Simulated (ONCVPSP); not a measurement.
# Pseudopotential generation for actinium: ONCV, PBEsol

Do these settings give a usable potential? It is generated, then checked for transferability, scattering, ghosts and hardness.

Method: ONCVPSP 4.0.1, PBEsol, scalar-relativistic.

**1. Starting point**

The settings as typed:

```json
{
 "element": "actinium (Ac, Z = 89)",
 "type": "optimised norm-conserving Vanderbilt (ONCV)",
 "frozen core": "[Xe] 4f14 5d10",
 "valence charge": "11",
 "reference configuration": "6s2 6p6 6d1 7s2",
 "partial waves": "6s+7s: rc 2.55 bohr, ncon 3, nbas 6, qcut 6.1 1/bohr, 2 projectors; 6p: rc 2.45 bohr, ncon 4, nbas 8, qcut 7.1 1/bohr, 3 projectors, debl 3 Ha; 6d: rc 3.00 bohr, ncon 5, nbas 8, qcut 3.4 1/bohr, 1 projector; f scattering state at 0.02 Ha: rc 2.70 bohr, ncon 5, nbas 8, qcut 3.8 1/bohr, 3 projectors, debl 0.4 Ha",
 "local potential": "polynomial inside 1.90 bohr (lpopt 5, dvloc0 4 Ha)",
 "core correction": "not asked for"
}
```

An earlier all-electron run gives the scale for the radii.

All-electron outer shells of the reference configuration (PBEsol, scalar-relativistic, ld1.x):

```csv
shell,level (eV),outermost node (bohr),outermost maximum (bohr)
5d,-80.10,0.45,0.86
6s,-40.65,0.83,1.45
6p,-20.14,0.95,1.75
7s,-3.97,1.90,3.76
6d,-2.27,1.17,2.65
7p,-1.16,2.40,5.20
```

**2. Generating the potential**

Input file Ac.dat:

```
# ATOM AND REFERENCE CONFIGURATION
# atsym  z   nc   nv     iexc    psfile
  Ac 89.00   13    4  -116133      upf
#
#   n    l    f
    1    0    2.00
    2    0    2.00
    2    1    6.00
    3    0    2.00
    3    1    6.00
    3    2   10.00
    4    0    2.00
    4    1    6.00
    4    2   10.00
    4    3   14.00
    5    0    2.00
    5    1    6.00
    5    2   10.00
    6    0    2.00
    6    1    6.00
    6    2    1.00
    7    0    2.00
#
# PSEUDOPOTENTIAL AND OPTIMIZATION
# lmax
    3
#
#   l,   rc,      ep,       ncon, nbas, qcut
    0    2.55    0.00    3    6    6.10
    1    2.45    0.00    4    8    7.10
    2    3.00    0.00    5    8    3.40
    3    2.70    0.02    5    8    3.80
#
# LOCAL POTENTIAL
# lloc, lpopt,  rc(5),   dvloc0
    4    5    1.90    4.00
#
# VANDERBILT-KLEINMAN-BYLANDER PROJECTORs
# l, nproj, debl
    0    2    3.00
    1    3    3.00
    2    1    3.90
    3    3    0.40
#
# MODEL CORE CHARGE
# icmod, fcfact, rcfact
    0    0.00    0.00
#
# LOG DERIVATIVE ANALYSIS
# epsh1, epsh2, depsh
   -3.00    5.00    0.02
#
# OUTPUT GRID
# rlmax, drl
    6.00    0.01
#
# TEST CONFIGURATIONS
# ncnf
    4
# nvcnf
#   n    l    f
    4
    6    0    2.00
    6    1    6.00
    6    2    1.00
    7    0    1.00
#
    4
    6    0    2.00
    6    1    6.00
    6    2    1.00
    7    0    0.00
#
    4
    6    0    2.00
    6    1    6.00
    6    2    0.00
    7    0    0.00
#
    4
    6    0    2.00
    6    1    6.00
    6    2    1.00
    7    0    1.50
#
```

On the command line:

```console
$ oncvpsp.x < Ac.dat > Ac.out
```

What the program wrote to Ac.out (without the consistency checks and plot data):

```text
ONCVPSP  (Optimized Norm-Conservinng Vanderbilt PSeudopotential)
scalar-relativistic version 4.0.1

#   n    l    f        energy (Ha)
    1    0    2.00    -3.9354695E+03
    2    0    2.00    -7.2652472E+02
    2    1    6.00    -6.0986953E+02
    3    0    2.00    -1.8116490E+02
    3    1    6.00    -1.4851409E+02
    3    2   10.00    -1.1880359E+02
    4    0    2.00    -4.5000076E+01
    4    1    6.00    -3.4325650E+01
    4    2   10.00    -2.3116362E+01
    4    3   14.00    -1.1053732E+01
    5    0    2.00    -9.6560919E+00
    5    1    6.00    -6.4333917E+00
    5    2   10.00    -2.9436261E+00
    6    0    2.00    -1.4937808E+00
    6    1    6.00    -7.4011725E-01
    6    2    1.00    -8.3420637E-02
    7    0    2.00    -1.4605582E-01

Reference configufation results
  iterations    23
  all-electron total energy (Ha)   -2.56974433D+04

Begin loop to  construct optimized pseudo wave functions
and semi-local pseudopoentials for all angular momenta

Calculating optimized projector #   1

 for l=   0

    Fraction of norm inside rc  0.954550
    Optimizing pswf for qcut=   6.11 a_B^-1,  ecut=  18.65 Ha
    Residual kinetic energy error=  1.05D-07 Ha

    Energy error per electron        Cutoff
         Ha          eV             Ha
         0.01000     0.27211        7.33
         0.00100     0.02721        9.76
         0.00010     0.00272       11.56
         0.00001     0.00027       13.12

Calculating optimized projector #   2

 for l=   0

    Fraction of norm inside rc  0.079575
    Optimizing pswf for qcut=   6.11 a_B^-1,  ecut=  18.65 Ha
    Residual kinetic energy error=  6.69D-09 Ha

    Energy error per electron        Cutoff
         Ha          eV             Ha
         0.01000     0.27211        6.14
         0.00100     0.02721        9.21
         0.00010     0.00272       11.63
         0.00001     0.00027       13.66

   Wellstate for l =  1  n =  9
     eigenvalue =   2.2599
     asymptotic potential =   2.7599
     half-point radius =  5.0110

   Wellstate for l =  1  n = 10
     eigenvalue =   5.2599
     asymptotic potential =   5.7599
     half-point radius =  4.2414

Calculating optimized projector #   1

 for l=   1

    Fraction of norm inside rc  0.787887
    Optimizing pswf for qcut=   7.10 a_B^-1,  ecut=  25.22 Ha
    Residual kinetic energy error=  1.03D-08 Ha

    Energy error per electron        Cutoff
         Ha          eV             Ha
         0.01000     0.27211        9.18
         0.00100     0.02721       12.78
         0.00010     0.00272       15.69
         0.00001     0.00027       18.28

Calculating optimized projector #   2

 for l=   1

    Fraction of norm inside rc  0.125898
    Optimizing pswf for qcut=   7.10 a_B^-1,  ecut=  25.22 Ha
    Residual kinetic energy error=  2.29D-08 Ha

    Energy error per electron        Cutoff
         Ha          eV             Ha
         0.01000     0.27211       11.03
         0.00100     0.02721       14.85
         0.00010     0.00272       17.86
         0.00001     0.00027       20.29

Calculating optimized projector #   3

 for l=   1

    Fraction of norm inside rc  0.112144
    Optimizing pswf for qcut=   7.10 a_B^-1,  ecut=  25.22 Ha
    Residual kinetic energy error=  1.81D-06 Ha

    Energy error per electron        Cutoff
         Ha          eV             Ha
         0.01000     0.27211       14.48
         0.00100     0.02721       18.60
         0.00010     0.00272       21.23
         0.00001     0.00027       23.14

Calculating optimized projector #   1

 for l=   2

    Fraction of norm inside rc  0.423613
    Optimizing pswf for qcut=   3.40 a_B^-1,  ecut=   5.78 Ha
    Residual kinetic energy error=  7.04D-05 Ha

    Energy error per electron        Cutoff
         Ha          eV             Ha
         0.01000     0.27211        2.59
         0.00100     0.02721        3.68
         0.00010     0.00272        5.38
         0.00001     0.00027       21.29

WARNING wellstate: localized bound state found for n= 5 l= 3
WARNING this state with energy  0.00019188
WARNING will be used for the first projector

   Wellstate for l =  3  n =  6
     eigenvalue =   0.4002
     asymptotic potential =   0.9002
     half-point radius =  6.2464

   Wellstate for l =  3  n =  7
     eigenvalue =   0.8002
     asymptotic potential =   1.3002
     half-point radius =  7.0583

Calculating optimized projector #   1

 for l=   3

    Fraction of norm inside rc  0.756516
    Optimizing pswf for qcut=   3.80 a_B^-1,  ecut=   7.22 Ha
    Residual kinetic energy error=  2.31D-01 Ha

    Energy error per electron        Cutoff
         Ha          eV             Ha
         0.01000     0.27211       29.91
         0.00100     0.02721       35.65
         0.00010     0.00272       49.09

Calculating optimized projector #   2

 for l=   3

    Fraction of norm inside rc  0.137781
    Optimizing pswf for qcut=   3.80 a_B^-1,  ecut=   7.22 Ha
    Residual kinetic energy error=  1.07D-01 Ha

    Energy error per electron        Cutoff
         Ha          eV             Ha
         0.01000     0.27211       10.51
         0.00100     0.02721       32.28
         0.00010     0.00272       45.25
         0.00001     0.00027       49.49

Calculating optimized projector #   3

 for l=   3

    Fraction of norm inside rc  0.124599
    Optimizing pswf for qcut=   3.80 a_B^-1,  ecut=   7.22 Ha
    Residual kinetic energy error=  1.51D-01 Ha

    Energy error per electron        Cutoff
         Ha          eV             Ha
         0.01000     0.27211       11.54
         0.00100     0.02721       41.16
         0.00010     0.00272       49.61
         0.00001     0.00027       54.69

Construct Vanderbilt / Kleinmman-Bylander projectors

B matrix Hermiticity error, ll=   0
   1   2    1.1255E-04

  Orthonormal projector coefficients  5.4136E+00 -3.9307E-01

B matrix Hermiticity error, ll=   1
   1   2    2.5302E-04
   1   3   -4.2344E-04
   2   3    2.1169E-04

  Orthonormal projector coefficients  7.8176E+00  2.6189E-01  2.1615E-01

B matrix Hermiticity error, ll=   3
   1   2    3.8720E-05
   1   3   -6.6462E-05
   2   3    2.0135E-05

  Orthonormal projector coefficients -2.6047E+01 -4.9119E+00 -2.4515E+00

Pseudoatom total energy  -29.572552

Diagnostic tests using Vanderbilt-Kleinman-Bylander pseudopotentials
  1 or more projectors used as specified by nproj input data

   l    rcore       rmatch      e in        delta e   norm test  slope test

   0   2.5584799   2.6361609  -1.4937808  -0.0000007   1.0001395   1.0001335
   0   2.5584799   2.6361609  -0.1460558   0.0000014   1.0000233   1.0000162

   1   2.4535569   2.5280522  -0.7401172  -0.0000010   1.0000787   1.0000866
run_diag: lschvkbbe ERROR   2   3   1  60  2.25988274E+00  2.11983346E+00
   1   2.4535569   2.5280522   2.2598827  -0.1400493   0.0435491   0.0672823
run_diag: lschvkbbe ERROR   3   4   1  60  5.25988274E+00  4.68389447E+00
   1   2.4535569   2.5280522   5.2598827  -0.5759883   0.2424975   0.0860298

   2   3.0069589   3.0982566  -0.0834206   0.0000003   1.0000011   1.0000023

   3   2.7000004   2.7819783   0.0001919   0.0000001   1.0001213   1.0001213
   3   2.7000004   2.7819783   0.4001919   0.0000016   1.0001902   1.0001902
   3   2.7000004   2.7819783   0.8001919   0.0000093   1.0001671   1.0001671

 Testing for bound ghosts
   n   l    E NL Schr. Eq   E Basis Diag.   E Cutoff

   1   0       -1.493781       -1.493494     19.72
   2   0       -0.146054       -0.132407     19.72

   2   1       -0.740118       -0.740106     65.75

   3   2       -0.083420       -0.081185     28.46

       3                       -0.293349     67.72  WARNING - GHOST(-)

 Testing for highly-localized positive-energy ghosts
       l    <radius>/rc     E Basis Diag.   E Cutoff

       3        0.688190       18.114231     67.72  WARNING - GHOST(+)

Test configuration 0

   n   l     f        eae           eps        diff
   1   0  2.0000-3935.46954527
   2   0  2.0000 -726.52471717
   2   1  6.0000 -609.86952548
   3   0  2.0000 -181.16489511
   3   1  6.0000 -148.51408653
   3   2 10.0000 -118.80358663
   4   0  2.0000  -45.00007590
   4   1  6.0000  -34.32564960
   4   2 10.0000  -23.11636200
   4   3 14.0000  -11.05373150
   5   0  2.0000   -9.65609187
   5   1  6.0000   -6.43339171
   5   2 10.0000   -2.94362608
   6   0  2.0000   -1.49378079   -1.49378148   -6.88D-07
   6   1  6.0000   -0.74011725   -0.74011825   -1.00D-06
   6   2  1.0000   -0.08342064   -0.08342037    2.72D-07
   7   0  2.0000   -0.14605582   -0.14605445    1.38D-06

    Total energies and differences
      AE_ref= -2.56974433D+04  AE_tst= -2.56974433D+04  dif=  0.00D+00
      PS_ref= -2.95725519D+01  PS_tst= -2.95725519D+01  dif=  7.11D-15
      PSP excitation error= -7.11D-15

Test configuration 1

   n   l     f        eae           eps        diff
   1   0  2.0000-3935.68504656
   2   0  2.0000 -726.73965718
   2   1  6.0000 -610.08446339
   3   0  2.0000 -181.37986086
   3   1  6.0000 -148.72905089
   3   2 10.0000 -119.01851887
   4   0  2.0000  -45.21501683
   4   1  6.0000  -34.54057355
   4   2 10.0000  -23.33126348
   4   3 14.0000  -11.26863159
   5   0  2.0000   -9.87072812
   5   1  6.0000   -6.64789949
   5   2 10.0000   -3.15780816
   6   0  2.0000   -1.70698800   -1.70723573   -2.48D-04
   6   1  6.0000   -0.95213444   -0.95213932   -4.88D-06
   6   2  1.0000   -0.27475934   -0.27467251    8.68D-05
   7   0  1.0000   -0.32005255   -0.32007129   -1.87D-05

    Total energies and differences
      AE_ref= -2.56974433D+04  AE_tst= -2.56972118D+04  dif=  2.31D-01
      PS_ref= -2.95725519D+01  PS_tst= -2.93410443D+01  dif=  2.32D-01
      PSP excitation error= -7.43D-05

Test configuration 2

   n   l     f        eae           eps        diff
   1   0  2.0000-3935.93592602
   2   0  2.0000 -726.98979109
   2   1  6.0000 -610.33458763
   3   0  2.0000 -181.62997802
   3   1  6.0000 -148.97916289
   3   2 10.0000 -119.26859974
   4   0  2.0000  -45.46502090
   4   1  6.0000  -34.79054155
   4   2 10.0000  -23.58119312
   4   3 14.0000  -11.51855450
   5   0  2.0000  -10.12007483
   5   1  6.0000   -6.89698598
   5   2 10.0000   -3.40630549
   6   0  2.0000   -1.95325664   -1.95374904   -4.92D-04
   6   1  6.0000   -1.19506475   -1.19503772    2.70D-05
   6   2  1.0000   -0.48996283   -0.48970558    2.57D-04

    Total energies and differences
      AE_ref= -2.56974433D+04  AE_tst= -2.56967988D+04  dif=  6.44D-01
      PS_ref= -2.95725519D+01  PS_tst= -2.89279241D+01  dif=  6.45D-01
      PSP excitation error= -1.95D-04

Test configuration 3

psatom: WARNING lschvkbb convergence error n,l,iter=   3   2   4
ea(ii),et,emin,emax -9.014904E-02 -9.916395E-02 -9.916395E-02 -9.916395E-02
run_config: WARNING for fully non-local PS atom, stg. 1
 WARNING no output for configuration 4

Test configuration 4

   n   l     f        eae           eps        diff
   1   0  2.0000-3935.57230664
   2   0  2.0000 -726.62721901
   2   1  6.0000 -609.97202709
   3   0  2.0000 -181.26741567
   3   1  6.0000 -148.61660684
   3   2 10.0000 -118.90609066
   4   0  2.0000  -45.10259485
   4   1  6.0000  -34.42816231
   4   2 10.0000  -23.21886533
   4   3 14.0000  -11.15623481
   5   0  2.0000   -9.75850050
   5   1  6.0000   -6.53575168
   5   2 10.0000   -3.04585489
   6   0  2.0000   -1.59566360   -1.59578394   -1.20D-04
   6   1  6.0000   -0.84162328   -0.84162828   -5.01D-06
   6   2  1.0000   -0.17550640   -0.17546974    3.67D-05
   7   0  1.5000   -0.23072631   -0.23073473   -8.43D-06

    Total energies and differences
      AE_ref= -2.56974433D+04  AE_tst= -2.56973493D+04  dif=  9.39D-02
      PS_ref= -2.95725519D+01  PS_tst= -2.94785870D+01  dif=  9.40D-02
      PSP excitation error= -3.01D-05
```

Run time: 6.9 s. Hardware: 1 thread of Intel Xeon 6975P-C, shared host.

The projector energies used in the f channel were 0.000, 0.400, 0.800 Ha; the program set a typed value aside.

All-electron and pseudo partial waves u(r) = r·R(r), from the program's wave files:

```
r (bohr)    6s AE   6s PS
   0.150  -0.1331  0.0405
   0.300   0.3108  0.0982
   0.450  -0.3006  0.1846
   0.600  -0.5239  0.3020
   0.750  -0.2472  0.4424
   0.900   0.1918  0.5898
   1.050   0.5715  0.7244
   1.200   0.8180  0.8281
   1.350   0.9357  0.8885
   1.500   0.9553  0.9015
   1.650   0.9104  0.8708
   1.800   0.8287  0.8063
   1.950   0.7300  0.7202
   2.100   0.6278  0.6247
   2.250   0.5302  0.5296
   2.400   0.4414  0.4413
   2.550   0.3634  0.3634
   2.700   0.2966  0.2965
   2.850   0.2403  0.2403
   3.000   0.1936  0.1936
   3.150   0.1552  0.1552
   3.300   0.1240  0.1240
   3.450   0.0987  0.0987
   3.600   0.0784  0.0784
   3.750   0.0621  0.0621
   3.900   0.0491  0.0491
```

**3. The configuration tests of the same run**

1 test gave no usable energy difference (6s2 6p6 6d0 7s0).

Excitation and ionisation energies from 6s2 6p6 6d1 7s2, with the error of the potential.

| valence configuration | charge | ΔE all-electron (eV) | error AE − PS (meV) |
| --- | --- | --- | --- |
| 6s2 6p6 6d1 7s1 | +1 | 6.298 | -2.0 |
| 6s2 6p6 6d1 7s0 | +2 | 17.536 | -5.3 |
| 6s2 6p6 6d1 7s1.5 | +0.5 | 2.556 | -0.8 |

**4. Scattering by logarithmic derivatives**

Taken from the files of the generation run. The phase is arctan(r·R′/R) of the radial function R, unwrapped, with energies in Ha. A pole is an energy at which the radial function vanishes at the test radius. The pseudo phase is shifted by a multiple of π to meet the all-electron one at the reference energy. Levels narrower than the energy grid can be missing from the poles. The last column is the largest difference on the grid between −0.5 and +0.5 Ha.

| channel | radius (bohr) | reference (Ha) | poles AE | poles PS | window around the reference with phases within 0.05 rad (Ha) | largest difference near zero (rad) |
| --- | --- | --- | --- | --- | --- | --- |
| s | 2.59 | -0.15 | -1.31, 2.82 | -1.31, 2.78 | below 4.3 | 0.000 |
| p | 2.48 | -0.74 | -0.16, 4.64 | -0.16, 4.64 | the whole range | 0.000 |
| d | 3.04 | -0.08 | -2.94, 0.54, 3.63 | 0.52, 2.90 | -2.9 to 1.0 | 0.005 |
| f | 2.73 | 0.00 | 0.19, 2.73 | -0.30, 0.19, 2.80 | -0.3 to 3.6 | 3.135 |

Phases (rad) along the scan:

```
E (Ha)    f AE    f PS    d AE     d PS
 -2.98   1.400   4.541   1.401   -1.733
 -2.54   1.384   4.525  -1.750   -1.751
 -2.10   1.362   4.503  -1.774   -1.775
 -1.66   1.332   4.473  -1.811   -1.812
 -1.22   1.284   4.425  -1.877   -1.878
 -0.78   1.188   4.329  -2.032   -2.035
 -0.34   0.824   3.958  -2.853   -2.857
  0.10  -1.431  -1.431  -4.432   -4.433
  0.54  -1.904  -1.904  -4.713   -4.721
  0.98  -2.823  -2.822  -4.871   -4.908
  1.42  -4.230  -4.229  -5.182   -5.606
  1.86  -4.527  -4.524  -6.951   -7.499
  2.30  -4.642  -4.637  -7.601   -7.739
  2.74  -4.714  -4.704  -7.740   -7.829
  3.18  -4.779  -4.759  -7.807   -7.897
  3.62  -4.866  -4.814  -7.853   -7.984
  4.06  -5.065  -4.888  -7.896   -8.236
  4.50  -6.331  -5.021  -7.948  -10.297
  4.94  -7.505  -5.396  -8.043  -10.800
```

**5. Convergence and ghost test**

From the same output: the cutoffs (Ha) at which the residual kinetic energy of the hardest occupied pseudo-wave falls to 1 and 0.1 mHa per electron are 13 Ha and 16 Ha.

The program's own ghost test: GHOST(-) flagged for f at -8.0 eV; GHOST(+) flagged for f at 492.9 eV.

Cutoff (Ha) at which the first wave of each channel reaches a given error (Ha per electron):

```
  error     s     p    d     f
1.0e-02   7.3   9.2  2.6  29.9
3.2e-03   8.6  11.1  3.2  33.1
1.0e-03   9.8  12.8  3.7  35.6
3.2e-04  10.7  14.3  4.2  38.4
1.0e-04  11.6  15.7  5.4  49.1
```

**6. What came out**

| quantity | value |
| --- | --- |
| cutoffs for 1 and 0.1 mHa per electron, occupied waves | 13 Ha and 16 Ha |
| bound ghosts | f at -7.98 eV |
| GHOST(+) flags | f at 493 eV |
| largest test error (AE − PS) | -5.3 meV, for 6s2 6p6 6d1 7s0 (1 test unsolved) |
| largest phase difference near zero energy, channels read | 3.135 rad |
| projector energies reset by the program | f: 0.000, 0.400, 0.800 Ha |

In words: A bound ghost (f) makes it unfit for use: electrons can fall into a state that the atom doesn't have. The worst unpolarised test, 6s2 6p6 6d1 7s0, is off by 5.3 meV on 17.5 eV; by total energies transferability rates as good where solved. Atomic tests can pass in spite of a ghost, since they solve only for the levels asked. Of the tests 1 gave no usable energy difference, which is a warning in itself. By its cutoff, 13 Ha for the looser tolerance, it is soft on the atom at that tolerance. At the looser tolerance the 6p wave is the slowest; 6s needs 10 Ha. That counts occupied waves only; other projectors can need more. Near zero energy the largest phase difference among the channels read is 3.13 rad, in the f channel. A step near π is an extra or missing state, not a misfit of shape. The pseudo curves have a pole with no partner nearby in the atom's: f at -0.30 Ha. The program also flags highly localised states, GHOST(+) (f). These are tests on the free atom; a crystal test is still owed.
